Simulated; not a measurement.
# Ho3F2: a trial structure relaxed, part 2 of 3

Aim: relax a trial structure of Ho3F2 and see where it ends.

DFT PBE, scalar-relativistic, plane waves, PAW; 4f electrons in the core of a trivalent norm-conserving potential. The steps go on from the part before.

### Step 4. Final relaxation

The end of the coarse run is made exact in the group found at a tolerance of 0.06 Å and reduced to its primitive cell.

input.yaml reads:

```yaml
crystal:
  lattice:
    - [4.5847004946, 0.0, 0.0]
    - [0.0, 4.939573576, 0.0]
    - [0.0, 0.0, 6.0331763656]
  atoms:
    - { symbol: Ho, position: [0.0, 0.0, 0.5] }
    - { symbol: Ho, position: [0.0, 0.5, 0.0] }
    - { symbol: Ho, position: [0.0, 0.0, 0.0] }
    - { symbol: F, position: [0.5, 0.5, 0.5] }
    - { symbol: F, position: [0.0, 0.5, 0.5] }
basis:
  ecutwfc: 690
kpoints:
  mp_grid: { grid: [8, 8, 6] }
hamiltonian:
  xc: pbe
  pseudopotentials:
    kind: paw
    paw: { Ho: "pseudopotentials/pbe/nc/lanthanide_3plus/Ho.nc.paw" }
scf:
  occupations: { method: gaussian, width: 0.1 }
output:
  forces: true
  stress: true
  eigenvalues: true
relax:
  adjacent_minimum: "off"
  f_tol: 0.01
  max_steps: 80
  cell: { stress_tol: 0.05 }
```

Launch:

```
> dft run input.yaml --threads 1 --pin off --max-ram 2560MiB --backend cpu --events-out ev --progress --plain --runs-dir out
```

Output:

```text
Warning: RAYON_NUM_THREADS=1 ignored (pool sized by the plan → 1); use --threads N
Ho: read from a norm-conserving record beside PAW files; such a site has no one-centre terms, and under a hybrid no exact exchange with its core (scaled_semilocal), whatever hamiltonian.pseudopotentials.frozen_core_exchange says
Engine: dft, aarch64-unknown-linux-gnu
Pseudopotentials: kind: paw
Pseudopotential: Ho, nc, valence charge 11, recommended cutoff 680.284656 eV (normal), <dir>
Pseudopotential: F, paw, valence charge 7, recommended cutoff 420 eV (normal), F.paw
Functional definition: PBE
  parameter kappa = 0.804
  parameter beta = 0.06672455060314922
  exchange = pbe_x(kappa = kappa, mu = beta*pi^2/3)
  correlation = pbe_c(beta = beta)
Crystal: 5 atoms, lattice volume = 136.630 Å³
Basis set: ecut = 690 eV, 5667 PW (Γ), exchange–correlation on 80×90×108 points (8 copies of the dense FFT grid, shifted against one another)
Bands: 29, of which v1, the nominal top of the filled ones, is band 24 counted from 1 (23 counted from 0)
Symmetry: 8 space group operations
Space group: Pmmm (ITA 47), of the structure as read, at distance tolerance 5.2e-5 Å
k-points: 100 of 384
Non-local potential: Ho, projectors of the file, l = 0: 2, l = 1: 2, l = 2: 2, l = 3: 1
Non-local potential: F, projectors of the file, l = 0: 2, l = 1: 2, l = 2: 1
PAW form: soft (Blöchl's): semilocal exchange-correlation on the pseudo side does not see the compensation charge
PAW one-centre angular grid: F, 110 points (default); XC on 64 Gauss nodes
Initial density: superposition of atomic densities (chi_scale 0.1, normalization cell, long waves kept (reshape's long-wave potential 0.49 eV rms))
Initial wavefunctions: pseudopotential atomic-orbital guess
Functional: x = pbe(κ = 0.804, μ = 0.2195149727645171), c = pbe(β = 0.06672455060314922)
SCF iter   1: F=—  HF=-5323.989941 eV  |F-HF|=—  |Δ(HF+E_count)|=         —  Δρ=5.77e-1  dr2=1.04e3  ethr=3.10e-3  ⟨swp⟩=7.4  Hψ=15817  notcnv=0
preconditioner: auto → Kerker (q_TF=auto, 2.284 Å⁻¹)  [metal: Δε(μ)=0.027 eV  Ē_g=6.261 eV  σ=0.100 eV  W_gap=0.15  n_scr=28 (ndim 8)  ℏωp=15.2 eV  f_vac=0.000  D(μ)=4.43/eV (n_scr^D=28)]
SCF iter   2: F=—  HF=-5251.749697 eV  |F-HF|=—  |Δ(HF+E_count)|=    7.22e1  Δρ=3.63e-1  dr2=9.99e1  ethr=3.10e-3  ⟨swp⟩=13.2  Hψ=28158  notcnv=0  defer=137
SCF iter   3: F=—  HF=-5221.859190 eV  |F-HF|=—  |Δ(HF+E_count)|=    2.99e1  Δρ=1.44e-1  dr2=2.10e1  ethr=3.10e-3  ⟨swp⟩=8.3  Hψ=12398  notcnv=0  defer=97
SCF iter   4: F=—  HF=-5216.986408 eV  |F-HF|=—  |Δ(HF+E_count)|=    4.87e0  Δρ=9.95e-2  dr2=1.60e1  ethr=3.10e-3  ⟨swp⟩=7.5  Hψ=9863  notcnv=0  defer=99
SCF iter   5: F=—  HF=-5216.153855 eV  |F-HF|=—  |Δ(HF+E_count)|=   8.33e-1  Δρ=2.26e-2  dr2=4.30e-1  ethr=3.10e-3  ⟨swp⟩=5.2  Hψ=6488  notcnv=0  defer=64
SCF iter   6: F=—  HF=-5216.131712 eV  |F-HF|=—  |Δ(HF+E_count)|=   2.21e-2  Δρ=1.18e-2  dr2=2.24e-1  ethr=9.15e-4  ⟨swp⟩=4.0  Hψ=5754  notcnv=0  defer=88
SCF iter   7: F=—  HF=-5216.114296 eV  |F-HF|=—  |Δ(HF+E_count)|=   1.74e-2  Δρ=7.83e-3  dr2=8.02e-2  ethr=4.77e-4  ⟨swp⟩=3.6  Hψ=4162  notcnv=0  defer=87
SCF iter   8: F=—  HF=-5216.103786 eV  |F-HF|=—  |Δ(HF+E_count)|=   1.05e-2  Δρ=3.06e-3  dr2=1.19e-2  ethr=1.71e-4  ⟨swp⟩=4.0  Hψ=4897  notcnv=0  defer=88
SCF iter   9: F=—  HF=-5216.102964 eV  |F-HF|=—  |Δ(HF+E_count)|=   8.23e-4  Δρ=1.86e-3  dr2=5.48e-3  ethr=2.53e-5  ⟨swp⟩=2.7  Hψ=4480  notcnv=0  defer=62
SCF iter  10: F=—  HF=-5216.102466 eV  |F-HF|=—  |Δ(HF+E_count)|=   4.98e-4  Δρ=1.26e-3  dr2=2.90e-3  ethr=1.17e-5  ⟨swp⟩=1.6  Hψ=3509  notcnv=0  defer=57
SCF iter  11: F=—  HF=-5216.102109 eV  |F-HF|=—  |Δ(HF+E_count)|=   3.57e-4  Δρ=7.49e-4  dr2=1.04e-3  ethr=6.18e-6  ⟨swp⟩=1.8  Hψ=3275  notcnv=0  defer=56
SCF iter  12: F=—  HF=-5216.101942 eV  |F-HF|=—  |Δ(HF+E_count)|=   1.67e-4  Δρ=2.55e-4  dr2=1.21e-4  ethr=2.20e-6  ⟨swp⟩=2.4  Hψ=4022  notcnv=0  defer=56
SCF iter  13: F=—  HF=-5216.101929 eV  |F-HF|=—  |Δ(HF+E_count)|=   1.30e-5  Δρ=4.01e-5  dr2=2.64e-6  ethr=2.58e-7  ⟨swp⟩=3.0  Hψ=4642  notcnv=0  defer=56
SCF iter  14: F=—  HF=-5216.101938 eV  |F-HF|=—  |Δ(HF+E_count)|=   9.58e-6  Δρ=1.36e-5  dr2=2.96e-7  ethr=5.61e-9  ⟨swp⟩=4.0  Hψ=6272  notcnv=0  defer=55
SCF iter  15: F=-5216.101938 eV  HF=-5216.101938 eV  |F-HF|=3.03e-9  |Δ(HF+E_count)|=   4.31e-8  Δρ=3.49e-6  dr2=2.30e-8  ethr=2.13e-10  ⟨swp⟩=20.1  Hψ=25405  notcnv=0
SCF 1 converged in 15 iterations: F = -5216.101938 eV  dr2 = 2.30e-8
relax step   1: F+E_penalty+E_count = -5216.10193844 eV  Δ(F+E_penalty+E_count) = +0.000e0 eV  max|allowed force component| = 9.861e-32 eV/Å  Δτ_max = 0.0000 Å  P = +0.889 GPa  Ω = 136.630 Å³  (15 SCF iters, dr2 threshold 1.00e-7 eV, accepted)
Crystal: 5 atoms, lattice volume = 139.151 Å³
Basis set: ecut = 690 eV, 5731 PW (Γ), exchange–correlation on 80×90×108 points (8 copies of the dense FFT grid, shifted against one another)
Initial density: handed on by an earlier stage of this run
Initial wavefunctions: those handed on with the density
iter 1 solved again at ethr=3.95e-4 eV; its pass at ethr=3.10e-3 eV (dr2=1.86e-1 eV) is discarded
SCF iter   1: F=—  HF=-5216.155539 eV  |F-HF|=—  |Δ(HF+E_count)|=         —  Δρ=6.58e-3  dr2=1.84e-1  ethr=3.95e-4  ⟨swp⟩=1.8  Hψ=18783  notcnv=0
preconditioner: auto → Kerker (q_TF=auto, 2.277 Å⁻¹)  [metal: Δε(μ)=0.011 eV  Ē_g=3.993 eV  σ=0.100 eV  W_gap=0.06  n_scr=28 (ndim 8)  ℏωp=13.7 eV  f_vac=0.000  D(μ)=5.59/eV (n_scr^D=38)]
SCF iter   2: F=—  HF=-5216.129142 eV  |F-HF|=—  |Δ(HF+E_count)|=   2.64e-2  Δρ=3.36e-3  dr2=3.07e-2  ethr=3.91e-4  ⟨swp⟩=2.3  Hψ=4400  notcnv=0
SCF iter   3: F=—  HF=-5216.122756 eV  |F-HF|=—  |Δ(HF+E_count)|=   6.39e-3  Δρ=1.21e-3  dr2=7.16e-3  ethr=6.54e-5  ⟨swp⟩=1.9  Hψ=4257  notcnv=0  defer=3
SCF iter   4: F=—  HF=-5216.121041 eV  |F-HF|=—  |Δ(HF+E_count)|=   1.71e-3  Δρ=4.81e-4  dr2=1.16e-3  ethr=1.52e-5  ⟨swp⟩=2.1  Hψ=3812  notcnv=0  defer=3
SCF iter   5: F=—  HF=-5216.120826 eV  |F-HF|=—  |Δ(HF+E_count)|=   2.15e-4  Δρ=1.76e-4  dr2=1.23e-4  ethr=2.48e-6  ⟨swp⟩=2.2  Hψ=4489  notcnv=0  defer=3
SCF iter   6: F=—  HF=-5216.120835 eV  |F-HF|=—  |Δ(HF+E_count)|=   8.99e-6  Δρ=6.35e-5  dr2=9.22e-6  ethr=2.61e-7  ⟨swp⟩=2.1  Hψ=4482  notcnv=0  defer=3
SCF iter   7: F=—  HF=-5216.120836 eV  |F-HF|=—  |Δ(HF+E_count)|=   7.53e-7  Δρ=4.50e-5  dr2=2.31e-6  ethr=1.96e-8  ⟨swp⟩=2.0  Hψ=4578  notcnv=0  defer=3
SCF iter   8: F=-5216.120836 eV  HF=-5216.120836 eV  |F-HF|=6.22e-8  |Δ(HF+E_count)|=   2.39e-7  Δρ=1.37e-5  dr2=3.24e-7  ethr=1.06e-9  ⟨swp⟩=9.8  Hψ=18709  notcnv=0
SCF 2 converged in 8 iterations: F = -5216.120836 eV  dr2 = 3.24e-7
relax step   2: F+E_penalty+E_count = -5216.12083574 eV  Δ(F+E_penalty+E_count) = -1.890e-2 eV  max|allowed force component| = 1.452e-29 eV/Å  Δτ_max = 0.0000 Å  P = +0.050 GPa  Ω = 139.151 Å³  energy of the carried Pulay correction = -9.478e-5 eV  (8 SCF iters, dr2 threshold 5.00e-7 eV, accepted)
Crystal: 5 atoms, lattice volume = 138.676 Å³
Basis set: ecut = 690 eV, 5695 PW (Γ), exchange–correlation on 80×90×108 points (8 copies of the dense FFT grid, shifted against one another)
iter 1 solved again at ethr=9.12e-5 eV; its pass at ethr=3.10e-3 eV (dr2=4.29e-2 eV) is discarded
SCF iter   1: F=—  HF=-5216.133721 eV  |F-HF|=—  |Δ(HF+E_count)|=         —  Δρ=3.11e-3  dr2=4.27e-2  ethr=9.12e-5  ⟨swp⟩=2.1  Hψ=18548  notcnv=0
preconditioner: auto → Kerker (q_TF=auto, 2.278 Å⁻¹)  [metal: Δε(μ)=0.002 eV  Ē_g=3.835 eV  σ=0.100 eV  W_gap=0.01  n_scr=28 (ndim 8)  ℏωp=13.7 eV  f_vac=0.000  D(μ)=5.42/eV (n_scr^D=38)]
SCF iter   2: F=—  HF=-5216.127276 eV  |F-HF|=—  |Δ(HF+E_count)|=   6.44e-3  Δρ=1.11e-3  dr2=5.30e-3  ethr=9.09e-5  ⟨swp⟩=1.8  Hψ=3399  notcnv=0
SCF iter   3: F=—  HF=-5216.126408 eV  |F-HF|=—  |Δ(HF+E_count)|=   8.68e-4  Δρ=2.88e-4  dr2=1.89e-4  ethr=1.13e-5  ⟨swp⟩=2.1  Hψ=4271  notcnv=0
SCF iter   4: F=—  HF=-5216.126375 eV  |F-HF|=—  |Δ(HF+E_count)|=   3.28e-5  Δρ=1.46e-4  dr2=4.89e-5  ethr=4.02e-7  ⟨swp⟩=2.2  Hψ=4861  notcnv=0
SCF iter   5: F=—  HF=-5216.126370 eV  |F-HF|=—  |Δ(HF+E_count)|=   5.26e-6  Δρ=5.38e-5  dr2=7.72e-6  ethr=1.04e-7  ⟨swp⟩=2.0  Hψ=4191  notcnv=0
SCF iter   6: F=—  HF=-5216.126371 eV  |F-HF|=—  |Δ(HF+E_count)|=   1.06e-6  Δρ=2.74e-5  dr2=1.22e-6  ethr=1.64e-8  ⟨swp⟩=2.1  Hψ=4503  notcnv=0
SCF iter   7: F=-5216.126371 eV  HF=-5216.126371 eV  |F-HF|=2.50e-8  |Δ(HF+E_count)|=   2.18e-7  Δρ=1.07e-5  dr2=1.80e-7  ethr=1.06e-9  ⟨swp⟩=10.1  Hψ=17209  notcnv=0
SCF 3 converged in 7 iterations: F = -5216.126371 eV  dr2 = 1.80e-7
relax step   3: F+E_penalty+E_count = -5216.12637116 eV  Δ(F+E_penalty+E_count) = -5.535e-3 eV  max|allowed force component| = 3.994e-29 eV/Å  Δτ_max = 0.0000 Å  P = -0.024 GPa  Ω = 138.676 Å³  energy of the carried Pulay correction = -8.109e-5 eV  (7 SCF iters, dr2 threshold 5.00e-7 eV, accepted)
Crystal: 5 atoms, lattice volume = 137.425 Å³
Basis set: ecut = 690 eV, 5639 PW (Γ), exchange–correlation on 80×90×108 points (8 copies of the dense FFT grid, shifted against one another)
iter 1 solved again at ethr=2.05e-4 eV; its pass at ethr=3.10e-3 eV (dr2=9.61e-2 eV) is discarded
SCF iter   1: F=—  HF=-5216.146293 eV  |F-HF|=—  |Δ(HF+E_count)|=         —  Δρ=5.03e-3  dr2=9.58e-2  ethr=2.05e-4  ⟨swp⟩=2.1  Hψ=19123  notcnv=0
preconditioner: auto → Kerker (q_TF=auto, 2.282 Å⁻¹)  [metal: Δε(μ)=0.005 eV  Ē_g=3.813 eV  σ=0.100 eV  W_gap=0.03  n_scr=28 (ndim 8)  ℏωp=13.8 eV  f_vac=0.000  D(μ)=5.22/eV (n_scr^D=38)]
SCF iter   2: F=—  HF=-5216.131717 eV  |F-HF|=—  |Δ(HF+E_count)|=   1.46e-2  Δρ=1.77e-3  dr2=1.34e-2  ethr=2.04e-4  ⟨swp⟩=1.8  Hψ=3307  notcnv=0
SCF iter   3: F=—  HF=-5216.129429 eV  |F-HF|=—  |Δ(HF+E_count)|=   2.29e-3  Δρ=4.95e-4  dr2=9.88e-4  ethr=2.85e-5  ⟨swp⟩=2.0  Hψ=4122  notcnv=0
SCF iter   4: F=—  HF=-5216.129242 eV  |F-HF|=—  |Δ(HF+E_count)|=   1.87e-4  Δρ=2.90e-4  dr2=2.08e-4  ethr=2.10e-6  ⟨swp⟩=2.2  Hψ=4417  notcnv=0
SCF iter   5: F=—  HF=-5216.129207 eV  |F-HF|=—  |Δ(HF+E_count)|=   3.56e-5  Δρ=1.10e-4  dr2=3.13e-5  ethr=4.44e-7  ⟨swp⟩=2.1  Hψ=4486  notcnv=0
SCF iter   6: F=—  HF=-5216.129181 eV  |F-HF|=—  |Δ(HF+E_count)|=   2.59e-5  Δρ=5.95e-5  dr2=5.41e-6  ethr=6.67e-8  ⟨swp⟩=2.0  Hψ=4392  notcnv=0
SCF iter   7: F=—  HF=-5216.129181 eV  |F-HF|=—  |Δ(HF+E_count)|=   9.16e-8  Δρ=2.19e-5  dr2=8.09e-7  ethr=1.15e-8  ⟨swp⟩=2.0  Hψ=4401  notcnv=0
SCF iter   8: F=-5216.129181 eV  HF=-5216.129181 eV  |F-HF|=4.37e-11  |Δ(HF+E_count)|=   9.23e-8  Δρ=7.65e-6  dr2=1.34e-7  ethr=4.19e-10  ⟨swp⟩=10.1  Hψ=17231  notcnv=0
SCF 4 converged in 8 iterations: F = -5216.129181 eV  dr2 = 1.34e-7
relax step   4: F+E_penalty+E_count = -5216.12918094 eV  Δ(F+E_penalty+E_count) = -2.810e-3 eV  max|allowed force component| = 1.033e-29 eV/Å  Δτ_max = 0.0000 Å  P = +0.000 GPa  Ω = 137.425 Å³  energy of the carried Pulay correction = -4.079e-5 eV  (8 SCF iters, dr2 threshold 1.97e-7 eV, accepted)
Initial wavefunctions: pseudopotential atomic-orbital guess (no wavefunctions were taken with the density)
iter 1 solved again at ethr=5.35e-8 eV; its pass at ethr=3.10e-3 eV (dr2=2.51e-5 eV) is discarded
SCF iter   1: F=—  HF=-5216.129328 eV  |F-HF|=—  |Δ(HF+E_count)|=         —  Δρ=4.79e-5  dr2=2.16e-7  ethr=5.35e-8  ⟨swp⟩=5.3  Hψ=24905  notcnv=0
preconditioner: auto → Kerker (q_TF=auto, 2.282 Å⁻¹)  [metal: Δε(μ)=0.007 eV  Ē_g=3.878 eV  σ=0.100 eV  W_gap=0.04  n_scr=28 (ndim 8)  ℏωp=13.8 eV  f_vac=0.000  D(μ)=5.42/eV (n_scr^D=38)]
SCF iter   2: F=—  HF=-5216.129347 eV  |F-HF|=—  |Δ(HF+E_count)|=   1.93e-5  Δρ=2.48e-5  dr2=1.05e-7  ethr=4.59e-10  ⟨swp⟩=3.1  Hψ=6623  notcnv=0
SCF iter   3: F=—  HF=-5216.129361 eV  |F-HF|=—  |Δ(HF+E_count)|=   1.39e-5  Δρ=4.13e-6  dr2=2.59e-8  ethr=2.24e-10  ⟨swp⟩=2.0  Hψ=4773  notcnv=0
SCF iter   4: F=—  HF=-5216.129361 eV  |F-HF|=—  |Δ(HF+E_count)|=   4.40e-8  Δρ=2.07e-6  dr2=7.53e-9  ethr=5.50e-11  ⟨swp⟩=2.0  Hψ=4018  notcnv=0
SCF iter   5: F=—  HF=-5216.129361 eV  |F-HF|=—  |Δ(HF+E_count)|=   2.97e-8  Δρ=7.28e-7  dr2=1.11e-9  ethr=1.60e-11  ⟨swp⟩=2.0  Hψ=4668  notcnv=0
SCF iter   6: F=—  HF=-5216.129361 eV  |F-HF|=—  |Δ(HF+E_count)|=   1.71e-9  Δρ=3.13e-7  dr2=1.23e-10  ethr=2.36e-12  ⟨swp⟩=2.0  Hψ=4121  notcnv=0
SCF iter   7: F=-5216.129361 eV  HF=-5216.129361 eV  |F-HF|=2.64e-11  |Δ(HF+E_count)|=  3.37e-11  Δρ=1.63e-7  dr2=4.47e-11  ethr=1.00e-12  ⟨swp⟩=7.7  Hψ=14436  notcnv=0
SCF 5 converged in 7 iterations: F = -5216.129361 eV  dr2 = 4.47e-11
relax step   5: F+E_penalty+E_count = -5216.12936087 eV  Δ(F+E_penalty+E_count) = -1.799e-4 eV  max|allowed force component| = 1.008e-29 eV/Å  Δτ_max = 0.0000 Å  P = +0.005 GPa  Ω = 137.425 Å³  stress off target by 3.04e-2 GPa  SCF on the basis re-selected at this cell (its energy is not comparable with the rows above)  (7 SCF iters)
basis re-selected at this cell: Δ(F+E_penalty+E_count) = -1.799e-4 eV, ΔP = +0.004 GPa vs the last step (what re-selecting the basis moved, of the pressure what is left beyond the Pulay correction that the steps carried, after the strain that the cell walked since its last selection, with what the two solves' SCF thresholds leave and, on support functions, any second-order correction that the steps lacked; it is no measure of the basis error at this ecutwfc). This SCF's stress stands 3.04e-2 GPa from its target on what of the cell is left free (relax.cell.stress_tol is 5.00e-2 GPa) and its largest allowed force component is 1.01e-29 eV/Å (relax.f_tol is 1.00e-2 eV/Å): within both
SCF converged after 7 iterations
Free energy (F): -5216.129361 eV
Harris-Foulkes:  -5216.129361 eV  (|F-HF|=2.64e-11)
Internal energy: -5216.102251 eV  (E = F + TS)
E sigma→0 (E₀):  -5216.115806 eV
Entropy (-TS):   -0.027109 eV (-5.422 meV/atom)
Fermi energy:    6.556193 eV
--- Per-component energies (eV) ---
  E_band       = -559.412650
  E_kinetic    = 1306.786069
  E_local      = -3726.066688  (includes V_loc(G=0)·N_el)
  E_nonlocal   = 189.695410
  E_hartree    = 1308.951980
  E_xc         = -1064.777773
  E_vxc        = -817.002572  (∫ρ·V_xc dr)
  E_paw        = -399.952132  (= ΣΔE_a)
  E_vpaw       = -130.729430  (= ΣTr[D̂ρ^β])
  E_aug_tail   = 0.000373  (compensation charges beyond the density's cutoff)
  E_ewald      = -2830.739490
  E_smearing   = -0.027109  (= −TS)
  E_closure    = -0.000000  (closes the sum)
  Σ components = -5216.129361   (vs F -5216.129361, Δ=0.00e0)
--- Forces (eV/Å), atoms counted from 1 ---
  atom   1  Ho     0.00000000     0.00000000     0.00000000
  atom   2  Ho     0.00000000     0.00000000     0.00000000
  atom   3  Ho    -0.00000000     0.00000000     0.00000000
  atom   4  F     -0.00000000     0.00000000     0.00000000
  atom   5  F      0.00000000     0.00000000     0.00000000
  max |Σ_I F_I| component: 1.27e-29 eV/Å
--- Stress (GPa, compression-positive) ---
        0.030449       0.000000       0.000000
        0.000000      -0.013139       0.000000
        0.000000       0.000000      -0.003188
  P = ⅓ Tr σ = 0.0047 GPa (0.047 kbar)
--- Band table (eV; the first three rows and the last of 100) ---
  k-point 0: bands = ["-43.6283", "-43.0050", "-41.9034", "-19.6318", "-18.7397", "-18.4835", "-18.2635", "-17.8595", "-17.7310", "-16.8086", "-16.5220", "-16.3365", "-15.2178", "-13.9204", "1.7726", "1.7823", "1.8697", "3.3327", "4.2840", "4.4056", "4.7101", "5.5529", "5.9444", "6.0220", "6.0407", "6.6836", "7.6170", "8.8962", "9.5116"]
  k-point 1: bands = ["-43.6275", "-43.0053", "-41.9042", "-19.6305", "-18.6687", "-18.4819", "-18.2652", "-17.8602", "-17.7536", "-16.8102", "-16.6058", "-16.3223", "-15.2182", "-13.9203", "1.7577", "1.7592", "1.7763", "3.5627", "4.2798", "4.4181", "4.8916", "5.6219", "5.9437", "6.0363", "6.2076", "6.8700", "7.4242", "8.9724", "9.4623"]
  k-point 2: bands = ["-43.6258", "-43.0058", "-41.9059", "-19.6279", "-18.4973", "-18.4787", "-18.2687", "-17.8616", "-17.8153", "-16.8132", "-16.7841", "-16.2952", "-15.2188", "-13.9202", "1.5786", "1.7297", "1.7644", "3.8776", "4.2767", "4.6302", "5.3423", "5.7492", "5.9428", "6.0658", "6.4557", "7.2880", "7.4089", "8.4114", "8.9630"]
  k-point 99: bands = ["-43.6246", "-42.9181", "-42.0129", "-18.4909", "-18.4684", "-18.3850", "-18.0121", "-17.7777", "-17.7103", "-17.3409", "-17.0196", "-16.9605", "-15.9663", "-14.0335", "1.0547", "1.5535", "2.7100", "3.9801", "4.1857", "4.5723", "6.2112", "6.9215", "7.4459", "7.6114", "7.7131", "7.8546", "7.9184", "8.2942", "8.9566"]
--- Relaxed structure (4 steps of the walk, 4 accepted, 1 SCFs on fresh bases) ---
  F+E_penalty+E_count = -5216.12936087 eV   max|allowed force component| = 1.008e-29 eV/Å   (the final SCF, on the basis selected at the relaxed cell)
  cell:  # Å, volume = 137.4252 Å³
    - [4.6061302485358695, 0.0, 0.0]
    - [0.0, 5.088256232174394, 0.0]
    - [0.0, 0.0, 5.863555958246239]
  atoms:
    - { symbol: Ho, position: [-3.2818561884789e-38, 0.0, 0.49999999999999994] }
    - { symbol: Ho, position: [-5.333016306278212e-38, 0.49999999999999994, 0.0] }
    - { symbol: Ho, position: [-9.435336541876835e-38, 0.0, 0.0] }
    - { symbol: F, position: [0.5, 0.49999999999999994, 0.49999999999999994] }
    - { symbol: F, position: [-4.0202738308866515e-37, 0.49999999999999994, 0.49999999999999994] }
```

Wall time 4 min (1 thread of Arm Neoverse V2, shared host); peak memory 0.82 GiB.

The steps of the relaxation:

| step | E - E(step 1) (eV/cell) | largest force component (eV/Å) | pressure (GPa) | volume (Å³) |
| --- | --- | --- | --- | --- |
| 1 | 0.0000 | 0.0000 | 0.89 | 136.63 |
| 2 | -0.0189 | 0.0000 | 0.05 | 139.15 |
| 3 | -0.0244 | 0.0000 | -0.02 | 138.68 |
| 4 | -0.0272 | 0.0000 | 0.00 | 137.43 |
| 5 | -0.0274 | 0.0000 | 0.00 | 137.43 |

Step 1 is the start. Step 5 repeats the geometry before it on a plane-wave basis chosen anew for that cell, so its energy need not be comparable with the rows above.

|  | before | after | change |
| --- | --- | --- | --- |
| a (Å) | 4.585 | 4.606 | +0.5 % |
| b (Å) | 4.940 | 5.088 | +3.0 % |
| c (Å) | 6.033 | 5.864 | -2.8 % |
| volume (Å³/atom) | 27.33 | 27.49 | +0.6 % |
| shortest distance (Å) | 2.292 | 2.303 | +0.5 % |
| space group (0.01 Å) | Pmmm | Pmmm | same |

Forces and stress were held to the start's 8 operations: a distortion of lower symmetry was not tested.

### Step 5. Variant: mp_grid.shift [0.5, 0.5, 0.5]

Changes to input.yaml since step 4:

```diff
@@ -2,5 +2,5 @@
   lattice:
-    - [4.5847004946, 0.0, 0.0]
-    - [0.0, 4.939573576, 0.0]
-    - [0.0, 0.0, 6.0331763656]
+    - [4.6061302485, 0.0, 0.0]
+    - [0.0, 5.0882562322, 0.0]
+    - [0.0, 0.0, 5.8635559582]
   atoms:
@@ -14,3 +14,3 @@
 kpoints:
-  mp_grid: { grid: [8, 8, 6] }
+  mp_grid: { grid: [8, 8, 6], shift: [0.5, 0.5, 0.5] }
 hamiltonian:
@@ -24,8 +24,3 @@
   forces: true
+  eigenvalues: true
   stress: true
-  eigenvalues: true
-relax:
-  adjacent_minimum: "off"
-  f_tol: 0.01
-  max_steps: 80
-  cell: { stress_tol: 0.05 }
```

Launch:

```
> dft run input.yaml --threads 1 --pin off --max-ram 2560MiB --backend cpu --events-out ev --progress --plain --runs-dir out
```

Output (excerpt; [...] marks lines left out):

```text
Warning: RAYON_NUM_THREADS=1 ignored (pool sized by the plan → 1); use --threads N
Ho: read from a norm-conserving record beside PAW files; such a site has no one-centre terms, and under a hybrid no exact exchange with its core (scaled_semilocal), whatever hamiltonian.pseudopotentials.frozen_core_exchange says
[...]
Pseudopotentials: kind: paw
Pseudopotential: Ho, nc, valence charge 11, recommended cutoff 680.284656 eV (normal), <dir>
[...]
  atom   2  Ho     0.00000000    -0.00000000     0.00000000
  atom   3  Ho    -0.00000000     0.00000000     0.00000000
  atom   4  F     -0.00000000     0.00000000     0.00000000
  atom   5  F      0.00000000     0.00000000     0.00000000
[...]
--- Stress (GPa, compression-positive) ---
        0.048016      -0.000000      -0.000000
       -0.000000       0.489390      -0.000000
       -0.000000      -0.000000       0.067486
  P = ⅓ Tr σ = 0.2016 GPa (2.016 kbar)
--- Band table (eV; the first three rows and the last of 48) ---
[...]
```

Run time: 39 s. Hardware: 1 thread of Arm Neoverse V2, shared host; peak memory 0.56 GiB.

```csv
run,ending,energy change,pressure (GPa),gap (eV),force (eV/Å),cycles,time
step 4,converged,0,0.0,0.00,0.00,-,4 min
variant,converged,+4.9 meV/atom,0.2,0.00,0.00,16,39 s
```

Changing the k-point mesh moves the energy by +4.9 meV/atom. Sampling errors of the energy have no fixed sign.

(Continued in part 3 of 3.)
